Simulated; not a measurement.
What does this script print? It uses an electronic-structure code, Python API.

`ip_ch6bfosi.py`:
```python
'''Vertical ionisation energy and electron affinity of CH6BFOSi.'''

import logging
import sys

import dft as az

logging.basicConfig(stream=sys.stdout, format='%(levelname)s %(message)s')
logger = logging.getLogger('calc')
logger.setLevel(logging.INFO)

SETTINGS = {
    'basis': 'def2-SVPD',
    'level': 'MP2',
}


def total_energy(molecule, charge=0, unpaired=0):
    calc = molecule.calculation().basis(gaussian=SETTINGS['basis']).correlation(SETTINGS['level'])
    if charge:
        calc = calc.charge(charge)
    if unpaired:
        calc = calc.spin('collinear', total=unpaired)
    return calc.run(threads=1, backend='cpu').report['free_energy_ev']

geometry_ang = [
    ('O', [-2.0891, -0.0343, 0.5304]),
    ('B', [-1.1778, -0.7642, -0.264]),
    ('C', [0.3212, -0.8157, 0.1587]),
    ('F', [1.1119, -1.6801, -0.655]),
    ('Si', [1.1272, 0.8733, 0.0236]),
    ('H', [-2.1554, 0.9179, 0.086]),
    ('H', [-1.5211, -1.3938, -1.1834]),
    ('H', [0.4636, -1.1561, 1.2143]),
    ('H', [0.4235, 1.8302, 0.975]),
    ('H', [2.5416, 0.8063, 0.4599]),
    ('H', [1.0198, 1.3596, -1.3249]),
]
mol = az.Crystal.molecule()
for symbol, xyz in geometry_ang:
    mol = mol.atom(symbol, xyz)

# delta-SCF style differences, no relaxation
parent = total_energy(mol, 0, 0)
cation = total_energy(mol, 1, 1)
logger.info(f'E(N)   = {parent:.5f} eV')
logger.info(f'E(N-1) = {cation:.5f} eV  (1 unpaired)')
logger.info(f'vertical ionisation energy {cation - parent:.3f} eV')
anion = total_energy(mol, -1, 1)
logger.info(f'E(N+1) = {anion:.5f} eV  (1 unpaired)')
logger.info(f'vertical electron affinity {parent - anion:.3f} eV' + ('' if anion < parent else ' (unbound in this basis)'))
logger.info(f'fundamental gap IP - EA = {cation + anion - 2 * parent:.3f} eV')
```

Running `python ip_ch6bfosi.py` prints:
```text
INFO E(N)   = -14415.11169 eV
INFO E(N-1) = -14403.69712 eV  (1 unpaired)
INFO vertical ionisation energy 11.415 eV
INFO E(N+1) = -14414.33290 eV  (1 unpaired)
INFO vertical electron affinity -0.779 eV (unbound in this basis)
INFO fundamental gap IP - EA = 12.193 eV
```

At this unrelaxed geometry removing an electron costs 11.41 eV and an added one is unbound in this basis (by 0.78 eV).

Reading the output:
- Total energies depend on the basis set; only differences at equal settings carry meaning.
- The geometry is a force-field or estimated start, not a minimum of this method, and the basis set is short of its limit. All parts are taken at fixed geometry, without zero-point energy. At an unrelaxed start these energies can be a whole eV from those at the minimum, and a small affinity can change sign.
- A negative electron affinity means that the anion is unbound here; its size hangs on the basis and tends to about zero as the basis grows, and so does its part in any gap built on it.
- Run time: 78 s on 1 thread of Arm Neoverse V1, on a shared host, peak memory 0.57 GiB.

(Lines on the test bed's own set-up are left out of the output.)
